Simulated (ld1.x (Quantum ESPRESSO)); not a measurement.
# In: generating and testing an ultrasoft potential

Do these settings give a usable potential? It is generated, then checked for transferability, scattering, ghosts and hardness.

Method: ld1.x (Quantum ESPRESSO) 7.5, PBE, scalar-relativistic.

**1. Starting point**

Typed settings, in words:

```json
{"element": "indium (In, Z = 49)", "type": "ultrasoft", "frozen core": "[Kr]", "valence charge": "13", "reference configuration": "4d10 5s2 5p1", "partial waves": "5s (bound): rcut 1.90, rcutus 2.20 bohr; 5s channel at 3.65 Ry: rcut 1.90, rcutus 2.20 bohr; 5p (bound): rcut 3.35, rcutus 3.60 bohr; 5p channel at 0.7 Ry: rcut 3.35, rcutus 3.60 bohr; 4d (bound): rcut 0.85, rcutus 1.05 bohr; 4d channel at -0.5 Ry: rcut 0.85, rcutus 1.05 bohr", "local potential": "all-electron potential smoothed inside 2.30 bohr (lloc = -1)", "core correction": "not asked for", "augmentation charge": "PSQ, radius 0.80 bohr"}
```

The outer shells as boxes (Hund's rule for the drawing; the calculation is spin-unpolarised):

```
[Kr] core
4d [↑↓][↑↓][↑↓][↑↓][↑↓]
5s [↑↓]
5p [↑ ][  ][  ]
```

The nodes and maxima of the atom's own shells, from an earlier all-electron run, set the scale for the radii.

All-electron outer shells of the reference configuration (PBE, scalar-relativistic, ld1.x):

```csv
shell,level (eV),outermost node (bohr),outermost maximum (bohr)
4s,-119.66,0.41,0.77
4p,-78.13,0.42,0.82
4d,-18.62,0.40,0.94
5s,-8.21,1.02,2.16
5p,-2.52,1.14,2.85
```

**2. Generating the potential**

Contents of In.in:

```
 &input
   title='In', zed=49., rel=1, dft='PBE', iswitch=3,
   config='[Kr] 4d10 5s2 5p1',
   nld=3, rlderiv=3.90, eminld=-3.0, emaxld=5.0, deld=0.02
 /
 &inputp
   pseudotype=3, tm=.true., lloc=-1, rcloc=2.30,
   nlcc=.false.,
   which_augfun='PSQ', rmatch_augfun=0.80,
   file_pseudopw='In.UPF', file_wfcaegen='ae.wfc', file_wfcncgen='nc.wfc', file_beta='beta', file_chi='chi', file_wfcusgen='us.wfc'
 /
6
5S  1  0   2.00   0.00  1.90  2.20  0.0
5S  1  0   0.00   3.65  1.90  2.20  0.0
5P  2  1   1.00   0.00  3.35  3.60  0.0
5P  2  1   0.00   0.70  3.35  3.60  0.0
4D  3  2  10.00   0.00  0.85  1.05  0.0
4D  3  2   0.00  -0.50  0.85  1.05  0.0
 &test
   configts(1)='4d10 5s2 5p1'
 /
```

The run is started by

```bash
ld1.x < In.in > In.out
```

Output in In.out (without the banner and most projector matrices):

```text
     Program LD1 v.7.5
     --------------------------- All-electron run ----------------------------

     In
     scalar relativistic calculation

     atomic number is 49.00
     dft =PBE   lsd =0 sic =0 latt =0  beta=0.20 tr2=1.0E-14
     Exchange-correlation= PBE
                           (   1   4   3   4   0   0   0)
     mesh =1241 r(mesh) = 100.30140 a.u. xmin = -7.00 dx = 0.01250
     1 Ry =  13.60569312 eV, c = 137.03599908

     n l     nl                  e(Ry)          e(Ha)          e(eV)
     1 0     1S 1( 2.00)     -2039.9100     -1019.9550    -27754.3892
     2 0     2S 1( 2.00)      -305.4337      -152.7169     -4155.6374
     2 1     2P 1( 6.00)      -274.1375      -137.0687     -3729.8300
     3 0     3S 1( 2.00)       -57.9587       -28.9793      -788.5681
     3 1     3P 1( 6.00)       -47.7106       -23.8553      -649.1352
     4 0     4S 1( 2.00)        -8.7948        -4.3974      -119.6592
     4 1     4P 1( 6.00)        -5.7424        -2.8712       -78.1300
     3 2     3D 1(10.00)       -31.8038       -15.9019      -432.7123
     4 2     4D 1(10.00)        -1.3688        -0.6844       -18.6233
     5 0     5S 1( 2.00)        -0.6035        -0.3017        -8.2110
     5 1     5P 1( 1.00)        -0.1851        -0.0926        -2.5185

     final scf error:  6.5E-15 reached in  26 iterations

     Etot =  -11763.278081 Ry,   -5881.639040 Ha, -160047.551690 eV

     Ekin =   12261.098761 Ry,    6130.549381 Ha,  166820.747093 eV
     Encl =  -28443.021702 Ry,  -14221.510851 Ha, -386987.024767 eV
     Eh   =    4737.642377 Ry,    2368.821188 Ha,   64458.908302 eV
     Exc  =    -318.997517 Ry,    -159.498758 Ha,   -4340.182318 eV

     normalization and overlap integrals

     s(1S/1S) =  1.000000  <r> =   0.0297  <r2> =    0.0012  r(max) =   0.0192
     s(2S/2S) =  1.000000  <r> =   0.1285  <r2> =    0.0195  r(max) =   0.1090
     s(2P/2P) =  1.000000  <r> =   0.1122  <r2> =    0.0154  r(max) =   0.0870
     s(3S/3S) =  1.000000  <r> =   0.3486  <r2> =    0.1390  r(max) =   0.3153
     s(3P/3P) =  1.000000  <r> =   0.3471  <r2> =    0.1399  r(max) =   0.3075
     s(4S/4S) =  1.000000  <r> =   0.8480  <r2> =    0.8143  r(max) =   0.7658
     s(4P/4P) =  1.000000  <r> =   0.9218  <r2> =    0.9725  r(max) =   0.8152
     s(3D/3D) =  1.000000  <r> =   0.3243  <r2> =    0.1250  r(max) =   0.2581
     s(4D/4D) =  1.000000  <r> =   1.1828  <r2> =    1.6828  r(max) =   0.9354
     s(5S/5S) =  1.000000  <r> =   2.6097  <r2> =    7.8334  r(max) =   2.1612
     s(5P/5P) =  1.000000  <r> =   3.7447  <r2> =   16.6771  r(max) =   2.8453

     ------------------------ End of All-electron run ------------------------

     --------------------- Generating US pseudopotential ---------------------

      Generating local potential from pseudized AE potential:
      Matching radius rcloc =   2.3000

      Local pseudo, rcloc= 2.301 Estimated cut-off energy=     4.67 Ry
      Wfc-us  5S rcutus= 2.188  Estimated cut-off energy=     9.33 Ry
      Wfc-us  5S rcutus= 2.188  Estimated cut-off energy=    18.28 Ry
      Wfc-us  5P rcutus= 3.608  Estimated cut-off energy=     5.95 Ry
      Wfc-us  5P rcutus= 3.608  Estimated cut-off energy=    10.38 Ry
      Wfc-us  4D rcutus= 1.060  Estimated cut-off energy=   100.36 Ry
      Wfc-us  4D rcutus= 1.060  Estimated cut-off energy=   102.30 Ry

     Q pseudized with Bessel functions
     Expected ecutrho=     600.5693 due to l1=  2   l2=  2

     ------------------- End of pseudopotential generation -------------------

     [... the all-electron block is printed once more ...]


     Computing logarithmic derivative in   3.91357
     Computing logarithmic derivative in   3.91357
     Computing the partial wave expansion
     R is outside the sphere for l=    0 j= 0.00
     R is outside the sphere for l=    0 j= 0.00
     R is outside the sphere for l=    1 j= 0.00
     R is outside the sphere for l=    1 j= 0.00
     R is outside the sphere for l=    2 j= 0.00
     R is outside the sphere for l=    2 j= 0.00

     ---------------------- Testing the pseudopotential ----------------------

     In
     scalar relativistic calculation

     atomic number is 49.00   valence charge is 13.00
     dft =PBE   lsd =0 sic =0 latt =0  beta=0.20 tr2=1.0E-14
     mesh =1241 r(mesh) = 100.30140 xmin = -7.00 dx = 0.01250

     n l     nl             e AE (Ry)        e PS (Ry)    De AE-PS (Ry)
     3 2     4D   1(10.00)       -1.36879       -1.36879        0.00000
     1 0     5S   1( 2.00)       -0.60349       -0.60350        0.00000
     2 1     5P   1( 1.00)       -0.18511       -0.18511        0.00000

     eps = 1.8E-15  iter =  3

     Etot =  -11763.278081 Ry,   -5881.639040 Ha, -160047.551690 eV
     Etotps =  -113.513033 Ry,     -56.756517 Ha,   -1544.423498 eV

     Ekin =      94.986387 Ry,      47.493193 Ha,    1292.355629 eV
     Encl =    -233.688159 Ry,    -116.844079 Ha,   -3179.489377 eV
     Ehrt =     102.810054 Ry,      51.405027 Ha,    1398.802040 eV
     Ecxc =     -14.638007 Ry,      -7.319004 Ha,    -199.160235 eV
     Epseu=     -62.983308 Ry,     -31.491654 Ha,    -856.931555 eV

     ---------------------- End of pseudopotential test ----------------------
```

Wall time 1.8 s (1 thread of Neoverse-V1, shared host). (Generation and the later configuration tests together.)

Partial waves on a coarse radial grid (AE all-electron, PS pseudo):

```csv
r (bohr),5s AE,5s PS
0.180,0.0985,0.0671
0.360,0.0857,0.1354
0.540,-0.2498,0.2058
0.720,-0.3127,0.2785
0.900,-0.1556,0.3526
1.080,0.0732,0.4265
1.260,0.2875,0.4974
1.440,0.4558,0.5623
1.620,0.5736,0.6176
1.800,0.6467,0.6597
1.980,0.6843,0.6861
2.160,0.6947,0.6947
2.340,0.6853,0.6853
2.520,0.6621,0.6621
2.700,0.6295,0.6295
2.880,0.5912,0.5912
3.060,0.5496,0.5496
3.240,0.5068,0.5068
3.420,0.4642,0.4642
3.600,0.4227,0.4227
3.780,0.3832,0.3832
3.960,0.3459,0.3459
4.140,0.3111,0.3111
4.320,0.2791,0.2791
4.500,0.2497,0.2497
4.680,0.2228,0.2228
```

**3. Configuration tests**

Contents of In.test.in:

```
 &input
   title='In', zed=49., rel=1, dft='PBE', iswitch=2,
   config='[Kr] 4d10 5s2 5p1'
 /
 &test
   file_pseudo='In.UPF', nconf=8,
   configts(1)='4d10 5s2 5p1',
   configts(2)='4d10 5s2 5p0',
   configts(3)='4d10 5s1 5p0',
   configts(4)='4d10 5s0 5p0',
   configts(5)='4d9 5s2 5p2',
   configts(6)='4d10 5s1 5p2',
   configts(7)='4d10 5s2 5p0.5',
   configts(8)='4d10 5s1 5p1'
 /
```

The run is started by

```bash
ld1.x < In.test.in > In.test.out
```

In.test.out, the pseudopotential blocks:

```text
     ---------------------- Testing the pseudopotential ----------------------

     In
     scalar relativistic calculation

     atomic number is 49.00   valence charge is 13.00
     dft =PBE   lsd =0 sic =0 latt =0  beta=0.20 tr2=1.0E-14
     mesh =1241 r(mesh) = 100.30140 xmin = -7.00 dx = 0.01250

     n l     nl             e AE (Ry)        e PS (Ry)    De AE-PS (Ry)
     3 2     4D   1(10.00)       -1.36879       -1.36879        0.00000
     1 0     5S   1( 2.00)       -0.60349       -0.60350        0.00000
     2 1     5P   1( 1.00)       -0.18511       -0.18511        0.00000

     eps = 1.8E-15  iter =  3

     Etot =  -11763.278081 Ry,   -5881.639040 Ha, -160047.551690 eV
     Etotps =  -113.513033 Ry,     -56.756517 Ha,   -1544.423498 eV

     Ekin =      94.986387 Ry,      47.493193 Ha,    1292.355629 eV
     Encl =    -233.688159 Ry,    -116.844079 Ha,   -3179.489377 eV
     Ehrt =     102.810054 Ry,      51.405027 Ha,    1398.802040 eV
     Ecxc =     -14.638007 Ry,      -7.319004 Ha,    -199.160235 eV
     Epseu=     -62.983308 Ry,     -31.491654 Ha,    -856.931555 eV

     ---------------------- End of pseudopotential test ----------------------

     ---------------------- Testing the pseudopotential ----------------------

     In
     [...]
     n l     nl             e AE (Ry)        e PS (Ry)    De AE-PS (Ry)
     3 2     4D   1(10.00)       -1.91631       -1.91618       -0.00013
     1 0     5S   1( 2.00)       -1.09694       -1.09648       -0.00047
     2 1     5P   1( 0.00)       -0.61969       -0.61922       -0.00047

     eps = 1.6E-15  iter = 14

     Etot =  -11762.883901 Ry,   -5881.441951 Ha, -160042.188603 eV
     Etotps =  -113.118908 Ry,     -56.559454 Ha,   -1539.061142 eV
     dEtot_ae =       0.394180 Ry
     dEtot_ps =       0.394126 Ry,   Delta E=       0.000054 Ry

     [...]
     ---------------------- End of pseudopotential test ----------------------

     ---------------------- Testing the pseudopotential ----------------------

     In
     [...]
     n l     nl             e AE (Ry)        e PS (Ry)    De AE-PS (Ry)
     3 2     4D   1(10.00)       -2.68486       -2.68466       -0.00020
     1 0     5S   1( 1.00)       -1.73982       -1.73495       -0.00486
     2 1     5P   1( 0.00)       -1.19185       -1.18829       -0.00355

     eps = 2.0E-15  iter = 12

     Etot =  -11761.470178 Ry,   -5880.735089 Ha, -160022.953921 eV
     Etotps =  -111.707214 Ry,     -55.853607 Ha,   -1519.854067 eV
     dEtot_ae =       1.807903 Ry
     dEtot_ps =       1.805820 Ry,   Delta E=       0.002083 Ry

     [...]
     ---------------------- End of pseudopotential test ----------------------

     ---------------------- Testing the pseudopotential ----------------------

     In
     [...]
     n l     nl             e AE (Ry)        e PS (Ry)    De AE-PS (Ry)
     3 2     4D   1(10.00)       -3.51966       -3.51704       -0.00261
     1 0     5S   1( 0.00)       -2.43012       -2.41542       -0.01470  !
     2 1     5P   1( 0.00)       -1.81351       -1.80148       -0.01202  !

     eps = 5.5E-15  iter =  9

     Etot =  -11759.388675 Ry,   -5879.694338 Ha, -159994.633626 eV
     Etotps =  -109.634648 Ry,     -54.817324 Ha,   -1491.655379 eV
     dEtot_ae =       3.889406 Ry
     dEtot_ps =       3.878385 Ry,   Delta E=       0.011021 Ry

     [...]
     ---------------------- End of pseudopotential test ----------------------

     ---------------------- Testing the pseudopotential ----------------------

     In
     [...]
     n l     nl             e AE (Ry)        e PS (Ry)    De AE-PS (Ry)
     3 2     4D   1( 9.00)       -1.77783       -1.78321        0.00538  !
     1 0     5S   1( 2.00)       -0.75443       -0.75604        0.00161
     2 1     5P   1( 2.00)       -0.27030       -0.27059        0.00028

     eps = 4.5E-15  iter = 18

     Etot =  -11761.932561 Ry,   -5880.966280 Ha, -160029.244958 eV
     Etotps =  -112.164641 Ry,     -56.082320 Ha,   -1526.077678 eV
     dEtot_ae =       1.345520 Ry
     dEtot_ps =       1.348393 Ry,   Delta E=      -0.002873 Ry

     [...]
     ---------------------- End of pseudopotential test ----------------------

     ---------------------- Testing the pseudopotential ----------------------

     In
     [...]
     n l     nl             e AE (Ry)        e PS (Ry)    De AE-PS (Ry)
     3 2     4D   1(10.00)       -1.48767       -1.48848        0.00082
     1 0     5S   1( 1.00)       -0.67620       -0.67517       -0.00103
     2 1     5P   1( 2.00)       -0.23658       -0.23653       -0.00005

     eps = 7.5E-15  iter = 18

     Etot =  -11762.848787 Ry,   -5881.424393 Ha, -160041.710847 eV
     Etotps =  -113.084158 Ry,     -56.542079 Ha,   -1538.588348 eV
     dEtot_ae =       0.429294 Ry
     dEtot_ps =       0.428876 Ry,   Delta E=       0.000418 Ry

     [...]
     ---------------------- End of pseudopotential test ----------------------

     ---------------------- Testing the pseudopotential ----------------------

     In
     [...]
     n l     nl             e AE (Ry)        e PS (Ry)    De AE-PS (Ry)
     3 2     4D   1(10.00)       -1.62509       -1.62505       -0.00004
     1 0     5S   1( 2.00)       -0.83741       -0.83732       -0.00010
     2 1     5P   1( 0.50)       -0.39025       -0.39013       -0.00012

     eps = 7.4E-15  iter =  9

     Etot =  -11763.135469 Ry,   -5881.567734 Ha, -160045.611355 eV
     Etotps =  -113.370406 Ry,     -56.685203 Ha,   -1542.482954 eV
     dEtot_ae =       0.142612 Ry
     dEtot_ps =       0.142627 Ry,   Delta E=      -0.000015 Ry

     [...]
     ---------------------- End of pseudopotential test ----------------------

     ---------------------- Testing the pseudopotential ----------------------

     In
     [...]
     n l     nl             e AE (Ry)        e PS (Ry)    De AE-PS (Ry)
     3 2     4D   1(10.00)       -2.03142       -2.03223        0.00081
     1 0     5S   1( 1.00)       -1.16920       -1.16744       -0.00176
     2 1     5P   1( 1.00)       -0.67724       -0.67664       -0.00060

     eps = 4.3E-15  iter = 10

     Etot =  -11762.399329 Ry,   -5881.199664 Ha, -160035.595654 eV
     Etotps =  -112.634854 Ry,     -56.317427 Ha,   -1532.475263 eV
     dEtot_ae =       0.878752 Ry
     dEtot_ps =       0.878179 Ry,   Delta E=       0.000573 Ry

     [...]
     ---------------------- End of pseudopotential test ----------------------
```

The tests as a table, with energies relative to 4d10 5s2 5p1.

| valence configuration | charge | ΔE all-electron (eV) | error AE − PS (meV) |
| --- | --- | --- | --- |
| 4d10 5s2 5p0 | +1 | 5.363 | +0.7 |
| 4d10 5s1 5p0 | +2 | 24.598 | +28 |
| 4d10 5s0 5p0 | +3 | 52.918 | +150 |
| 4d9 5s2 5p2 | 0 | 18.307 | -39 |
| 4d10 5s1 5p2 | 0 | 5.841 | +5.7 |
| 4d10 5s2 5p0.5 | +0.5 | 1.940 | -0.2 |
| 4d10 5s1 5p1 | +1 | 11.956 | +7.8 |

**4. Scattering by logarithmic derivatives**

Taken from the files of the generation run. The phase is arctan(r·u′/u) with u = r·R, unwrapped, with energies in Ry. A pole is an energy at which the radial function vanishes at the test radius. The pseudo phase is shifted by a multiple of π to meet the all-electron one at the reference energy. Levels narrower than the energy grid can be missing from the poles. Left out: p, where the overlap operator is not positive , so their phases aren't trusted. The last column is the largest difference on the grid between −1 and +1 Ry.

```tsv
channel	radius (bohr)	reference (Ry)	poles AE	poles PS	window around the reference with phases within 0.05 rad (Ry)	largest difference near zero (rad)
s	3.91	-0.60	-0.38, 2.75	-0.38, 2.75	the whole range	0.002
d	3.91	-1.37	-1.37, 1.50	-1.37, 1.50	the whole range	0.000
```

Phases (rad) along the scan:

```csv
E (Ry),s AE,s PS,d AE,d PS
-3.00,1.411,1.411,1.424,1.424
-2.52,1.392,1.392,1.411,1.411
-2.04,1.365,1.365,1.393,1.393
-1.56,1.315,1.315,1.361,1.361
-1.08,1.175,1.174,-1.799,-1.799
-0.60,-1.165,-1.165,-1.867,-1.867
-0.12,-1.710,-1.710,-2.025,-2.025
0.36,-1.903,-1.903,-2.862,-2.862
0.84,-2.510,-2.512,-4.401,-4.401
1.32,-4.192,-4.193,-4.664,-4.664
1.80,-4.540,-4.540,-4.779,-4.779
2.28,-4.651,-4.651,-4.896,-4.896
2.76,-4.714,-4.714,-5.197,-5.192
3.24,-4.764,-4.764,-7.061,-7.040
3.72,-4.821,-4.821,-7.635,-7.631
4.20,-4.912,-4.912,-7.758,-7.756
4.68,-5.188,-5.190,-7.818,-7.816
```

**5. Cutoff and ghost test in a Bessel basis**

A separate test, outside the generator: the pseudo-atom's Hamiltonian at the reference potential is diagonalised in spherical Bessel functions j_l(qr) that vanish at 20 bohr, with q² up to the cutoff.

No cutoffs are read. The overlap operator is not positive in p (lowest eigenvalue -1.458), so the test is not defined there. The ghost test is not conclusive.

**6. Outcome**

| quantity | value |
| --- | --- |
| cutoffs | not determined |
| bound ghosts | not determined |
| largest test error (AE − PS) | +150 meV, for 4d10 5s0 5p0 |
| largest phase difference near zero energy, channels read | 0.002 rad |
| lowest eigenvalue of the overlap (Bessel basis) | -1.458 (p) |
| density cutoff estimated by the generator | 601 Ry |

In words: The overlap operator is not positive definite in p, so a plane-wave run would break down once the basis is large enough. The worst unpolarised test, 4d10 5s0 5p0, is off by 150 meV on 52.9 eV; by total energies transferability rates as fair for so large an energy. That test lies far up in energy; among those under 40 eV, nearer to bonding, the largest error is 39 meV. No cutoffs are read. Ghosts could not be judged. Near zero energy the phases of the channels with partial waves that could be evaluated agree within 0.002 rad. These are tests on the free atom; a crystal test is still owed.
